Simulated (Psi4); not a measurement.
**GeH2SO (SMILES [OH][Ge][SH]) at CCSD/def2-SVPD**

Aim: the vertical ionisation energy of GeH2SO at CCSD/def2-SVPD, from 2 runs. 

Program for the calculation: Psi4 1.11.

## (1) The structure to begin with

GeH2SO has 5 atoms, charge 0, and is taken as a singlet. SMILES: `[OH][Ge][SH]`. The shape is that of a PBE0-D4/def2-TZVP optimisation. This is one conformer, not always the lowest.

Bond lengths: O1–Ge2 1.782 Å, Ge2–S3 2.260 Å, O1–H4 0.961 Å, S3–H5 1.343 Å. Angles: O1–Ge2–S3 97.9°, Ge2–O1–H4 117.4°, Ge2–S3–H5 93.6°.

## (2) The energy at CCSD/def2-SVPD

Input file run.py:

```python
import psi4

psi4.set_memory('1600 MB')
psi4.set_num_threads(1)
psi4.core.set_output_file('output.dat', False)

geom = psi4.geometry("""
O     -1.346000    -1.001300     0.399800
Ge    -0.897400     0.628900    -0.164200
S      1.343300     0.336500    -0.206300
H     -0.632500    -1.625200     0.561400
H      1.582700     1.587400    -0.632100
symmetry c1
""")

psi4.set_options(dict(puream=True, e_convergence=1e-09, d_convergence=1e-08, scf_type='pk', num_frozen_docc=15))

E = psi4.energy('ccsd/def2-SVPD')
print(f'total energy {E:.8f} hartree = {E * 27.211386:.5f} eV')
```

Launch:

```console
$ python run.py
```

output.dat:

```text
[...]
  Running in c1 symmetry.
[...]
  Nuclear repulsion =  246.184723517978881
[...]
  Multiplicity = 1
[...]
  Nalpha       = 29
  Nbeta        = 29
[...]
    Number of basis functions: 104
[...]
   @RHF iter   1: -2547.43687999285885   -3.63314e+00   2.02959e-02 DIIS/ADIIS
[...]
   @RHF iter  13: -2548.53908459045306   -9.09495e-12   4.15949e-09 DIIS
[...]
    Orbital Energies [Eh]
    ---------------------
    Doubly Occupied:
       1A   -405.239897     2A    -91.931527     3A    -52.164737
       4A    -46.265638     5A    -46.264611     6A    -46.263722
       7A    -20.571217     8A     -8.964616     9A     -7.222307
      10A     -6.652132    11A     -6.651204    12A     -6.649755
      13A     -5.199691    14A     -5.196838    15A     -5.193301
      16A     -1.675786    17A     -1.672730    18A     -1.671204
      19A     -1.668535    20A     -1.664183    21A     -1.311078
      22A     -0.967010    23A     -0.727308    24A     -0.618727
      25A     -0.529555    26A     -0.522491    27A     -0.493116
      28A     -0.390506    29A     -0.357905
[...]
  @RHF Final Energy: -2548.53908459045306
   => Energetics <=
    Nuclear Repulsion Energy =            246.1847235179788811
    One-Electron Energy =               -4040.0449588364572264
    Two-Electron Energy =                1245.3211507280250316
    Total Energy =                      -2548.5390845904530579
[...]
 Multipole Moments:
 ------------------------------------------------------------------------------------
     Multipole            Electronic (a.u.)      Nuclear  (a.u.)        Total (a.u.)
 ------------------------------------------------------------------------------------
 L = 1.  Multiply by 2.5417464519 to convert [e a0] to [Debye]
 Dipole X            :         -6.5178799            6.6825228            0.1646430
 Dipole Y            :          3.8030169           -3.4439089            0.3591080
 Dipole Z            :         -0.8494039            0.7214385           -0.1279654
 Magnitude           :                                                    0.4152602
[...]
      * MP2 total energy                      = -2549.097402673907709
[...]
      * CCSD total energy                     = -2549.113961805358031
```

Standard output:

```text
Memory set to   1.490 GiB by Python driver.
  Threads set to 1 by Python driver.
total energy -2549.11396181 hartree = -69364.92397 eV
```

Wall time 98 s (1 thread of Intel Xeon Platinum 8488C (Sapphire Rapids), shared host); peak memory 0.86 GiB.

## (3) The doublet cation

Input file input.inp:

```
memory 1600 MB

molecule geom {
  1 2
  O     -1.346000    -1.001300     0.399800
  Ge    -0.897400     0.628900    -0.164200
  S      1.343300     0.336500    -0.206300
  H     -0.632500    -1.625200     0.561400
  H      1.582700     1.587400    -0.632100
  symmetry c1
}

set {
  reference       uhf
  puream          true
  e_convergence   1e-09
  d_convergence   1e-08
  scf_type        pk
  num_frozen_docc 15
  maxiter         200
}

energy('ccsd/def2-SVPD')
```

Launch:

```console
$ psi4 input.inp input.out -n 1
```

input.out:

```text
[...]
  Running in c1 symmetry.
[...]
  Nuclear repulsion =  246.184723517978881
[...]
  Multiplicity = 2
[...]
  Nalpha       = 29
  Nbeta        = 28
[...]
    Number of basis functions: 104
[...]
   @UHF iter   1: -2547.08385238087612   -3.28011e+00   2.02447e-02 ADIIS/DIIS
[...]
   @UHF iter  23: -2548.21607433111376   -8.18545e-12   5.61118e-09 DIIS
[...]
   @S^2 Observed:                8.028313833E-01
[...]
    Orbital Energies [Eh]
    ---------------------
    Alpha Occupied:
       1A   -405.528011     2A    -92.199872     3A    -52.450947
       4A    -46.551926     5A    -46.551683     6A    -46.549653
       7A    -20.787364     8A     -9.230696     9A     -7.509622
      10A     -6.926491    11A     -6.915015    12A     -6.913255
      13A     -5.486042    14A     -5.485962    15A     -5.479438
      16A     -1.960175    17A     -1.958443    18A     -1.957801
      19A     -1.955350    20A     -1.951952    21A     -1.523277
      22A     -1.229181    23A     -0.960812    24A     -0.849986
      25A     -0.775330    26A     -0.729197    27A     -0.724319
      28A     -0.662515    29A     -0.630816
    Alpha Virtual:
[...]
  @UHF Final Energy: -2548.21607433111376
   => Energetics <=
    Nuclear Repulsion Energy =            246.1847235179788811
    One-Electron Energy =               -4024.8351509253570839
    Two-Electron Energy =                1230.4343530762641876
    Total Energy =                      -2548.2160743311142141
  UHF NO Occupations:
  HONO-2 :   27  A 1.9985900
  HONO-1 :   28  A 1.9754632
[...]
 Multipole Moments:
 ------------------------------------------------------------------------------------
     Multipole            Electronic (a.u.)      Nuclear  (a.u.)        Total (a.u.)
 ------------------------------------------------------------------------------------
 L = 1.  Multiply by 2.5417464519 to convert [e a0] to [Debye]
 Dipole X            :         -6.1539355            6.6825228            0.5285874
 Dipole Y            :          4.2955026           -3.4439089            0.8515938
 Dipole Z            :         -1.0337727            0.7214385           -0.3123342
 Magnitude           :                                                    1.0498425
[...]
      * MP2 total energy                      = -2548.746685318647906
[...]
      * CCSD total energy                     = -2548.765114854771582
[...]
```

It took 5.7 min on 1 thread of Intel Xeon Platinum 8488C (Sapphire Rapids), shared host; peak memory 0.88 GiB.

## (4) Outcome

Level: CCSD/def2-SVPD, 15 core orbitals frozen.

| quantity | value |
| --- | --- |
| singlet GeH2SO: total energy | -2549.11396 Eh |
| singlet GeH2SO: HOMO energy (Hartree–Fock orbitals) | -9.74 eV |
| singlet GeH2SO: LUMO energy (Hartree–Fock orbitals) | 0.89 eV |
| singlet GeH2SO: HOMO–LUMO gap (Hartree–Fock orbitals) | 10.63 eV |
| singlet GeH2SO: correlation energy (15 core orbitals frozen) | -574.9 mEh |
| singlet GeH2SO: T1 diagnostic | 0.015 |
| doublet cation: total energy | -2548.76511 Eh |
| doublet cation: HOMO energy (Hartree–Fock orbitals) (highest over α and β) | -16.88 eV |
| doublet cation: LUMO energy (Hartree–Fock orbitals) (lowest over α and β) | -7.90 eV |
| doublet cation: correlation energy (15 core orbitals frozen) | -549.0 mEh |
| doublet cation: ⟨S²⟩ of the reference determinant | 0.803 |
| doublet cation: T1 diagnostic | 0.029 |
| vertical ionisation energy (to the doublet cation) | 9.493 eV |

**Reading.** Removing an electron at fixed nuclei costs 9.49 eV (916 kJ/mol).
